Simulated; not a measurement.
# C3H9BSi: single point in a Gaussian basis in Python

The task is a single point in a Gaussian basis, for C3H9BSi.

Computed with an electronic-structure code, driven from Python. Level of theory: RPA/def2-SVP.

## (1) The structure

Bond lengths: B1–C2 1.603 Å, C2–C3 1.537 Å, C3–Si4 1.858 Å, C2–C5 1.536 Å, Si4–C5 1.858 Å, B1–H6 1.181 Å, B1–H7 1.182 Å, C2–H8 1.112 Å, C3–H9 1.112 Å, C3–H10 1.111 Å, Si4–H11 1.470 Å, Si4–H12 1.470 Å, C5–H13 1.112 Å, C5–H14 1.111 Å. Angles (14 of 27 angles, heavy atoms first): B1–C2–C3 114.0°, B1–C2–C5 113.3°, C3–C2–C5 97.2°, C2–C3–Si4 93.1°, C3–Si4–C5 76.6°, C2–C5–Si4 93.1°, B1–C2–H8 110.2°, C3–C2–H8 110.8°, C5–C2–H8 110.9°, C2–B1–H6 119.7°, C2–B1–H7 121.0°, C2–C3–H9 114.7°, C2–C3–H10 112.2°, Si4–C3–H9 111.0°.

No structure file is read: the coordinates are typed or built in the script.

## (2) Script

Input file energy_c3h9bsi.py:

```python
"""Single point of C3H9BSi in a Gaussian basis."""

import logging
import sys

import dft
from ase import Atoms

logging.basicConfig(stream=sys.stdout, format="%(levelname)s %(message)s")
logger = logging.getLogger("dft_job")
logger.setLevel(logging.INFO)

atoms = Atoms(["B", "C", "C", "Si", "C", "H", "H", "H", "H", "H", "H", "H", "H", "H"], positions=[
    (1.3886, 0.1935, 1.4323),
    (0.5168, -0.5331, 0.3007),
    (-1.0005, -0.4401, 0.5252),
    (-1.2891, 0.4207, -1.0963),
    (0.5546, 0.1912, -1.0531),
    (2.5618, 0.2614, 1.3128),
    (0.8783, 0.6504, 2.3952),
    (0.8366, -1.5926, 0.192),
    (-1.3059, 0.2037, 1.3783),
    (-1.483, -1.4402, 0.5473),
    (-1.6931, 1.8249, -0.9327),
    (-1.9479, -0.44, -2.0897),
    (1.0796, 1.1714, -1.0383),
    (0.903, -0.4713, -1.8736),
])
c3h9bsi = dft.Crystal.molecule_from_ase(atoms)

calculation = c3h9bsi.calculation().basis(gaussian="def2-SVP").correlation("rpa")
out = calculation.run()
r = out.report

for key in ("converged", "free_energy_ev", "reference_energy_ev", "n_frozen", "n_occupied", "n_virtual"):
    logger.info(f"{key:22s} {r[key]}")

print("correlation energy", round(r["free_energy_ev"] - r["reference_energy_ev"], 5), "eV")
cluster = r["correlation"].get("coupled_cluster")
if cluster:
    print("cycles", cluster["cycles"], " T1 diagnostic", round(cluster["t1_diagnostic"], 4), " largest double", round(cluster["largest_double"], 4))

field = r["mean_field"]
print("<S^2> =", round(abs(field["state"]["spin_squared"]), 4), " relativity:", field["relativity"])
print("passes:", field["passes"])
if "symmetry" in field:
    print("occupied orbitals by irrep:", field["symmetry"]["occupied"])
```

## (3) Launch

Command:

```
python energy_c3h9bsi.py
```

Output:

```text
INFO converged              True
INFO free_energy_ev         -11780.881945425928
INFO reference_energy_ev    -11760.667294386105
INFO n_frozen               9
INFO n_occupied             [14, 14]
INFO n_virtual              [96, 96]
correlation energy -20.21465 eV
<S^2> = 0.0  relativity: none
passes: {'evaluations': 11, 'products': 34}
occupied orbitals by irrep: [{'A': 23}, {'A': 23}]
```

Wall time 2.2 s (1 thread of Intel Xeon 6975P-C (Granite Rapids), shared host); peak memory 0.3 GiB.

Lines on the test bed's own set-up are left out of the output.

## (4) Size and end state of the run

The report of the run holds:

```tsv
item	value
SCF cycles in all	12
orbitals (without the frozen core)	110
total energy (eV)	-11780.88195
```

## (5) The same input on the command line

Run from a file, the same calculation prints its log.

Input file input.yaml:

```yaml
crystal:
  periodic: [false, false, false]
  atoms:
    - { symbol: B, position_ang: [1.3886, 0.1935, 1.4323] }
    - { symbol: C, position_ang: [0.5168, -0.5331, 0.3007] }
    - { symbol: C, position_ang: [-1.0005, -0.4401, 0.5252] }
    - { symbol: Si, position_ang: [-1.2891, 0.4207, -1.0963] }
    - { symbol: C, position_ang: [0.5546, 0.1912, -1.0531] }
    - { symbol: H, position_ang: [2.5618, 0.2614, 1.3128] }
    - { symbol: H, position_ang: [0.8783, 0.6504, 2.3952] }
    - { symbol: H, position_ang: [0.8366, -1.5926, 0.192] }
    - { symbol: H, position_ang: [-1.3059, 0.2037, 1.3783] }
    - { symbol: H, position_ang: [-1.483, -1.4402, 0.5473] }
    - { symbol: H, position_ang: [-1.6931, 1.8249, -0.9327] }
    - { symbol: H, position_ang: [-1.9479, -0.44, -2.0897] }
    - { symbol: H, position_ang: [1.0796, 1.1714, -1.0383] }
    - { symbol: H, position_ang: [0.903, -0.4713, -1.8736] }
basis:
  gaussian: { orbitals: def2-SVP }
correlation:
  method: rpa
```

Command:

```
dft run input.yaml --threads 1 --pin off --max-ram 4096MiB --backend cpu --events-out ev --progress --plain --runs-dir out
```

Output:

```text
Warning: RAYON_NUM_THREADS=1 ignored (pool sized by the plan → 1); use --threads N
Engine: dft, x86_64-unknown-linux-gnu
Functional definition: HF
  exchange = exact_x
  correlation = 0
1219 factors; integrals over basis functions are off by at most 1.3e-3 eV
mean field evaluation 1: about -11757.3437 eV, gradient 3.2e1 eV
mean field evaluation 2: about -11757.4064 eV, gradient 3.2e1 eV
mean field evaluation 4: about -11760.6089 eV, gradient 4.1e0 eV
mean field evaluation 8: about -11760.6672 eV, gradient 1.4e-1 eV
mean field -11760.66729439 eV, -432.1965514021 hartree, gradient 2.5e-6 eV, S^2 0.000000; 0 other end points of the search recorded, 0 dependent functions left out
9 core orbitals not correlated: weight in the atoms' cores, before any rotation towards them, 1.000 or more for the frozen orbitals, at most 0.000 for the correlated occupied ones
reference -11760.66729439 eV, -432.1965514021 hartree; 14, 14 occupied and 96, 96 virtual orbitals, 1219 factors
Total energy: -11780.88194543 eV, -432.9394261258 hartree
```

Run time: 2 s. Hardware: 1 thread of Intel Xeon 6975P-C (Granite Rapids), shared host; peak memory 0.23 GiB.

Script and command line differ by 0.000 meV in the energy.

## (6) Outcome

```
    quantity           value
total energy  -11780.8819 eV
```

What this shows: The run converged in 12 cycles with 110 orbitals. Caveats:
- The geometry is a force-field or estimated start, not a minimum of this method, and the basis set is short of its limit.
- Inner cores stay frozen, so this is valence correlation.
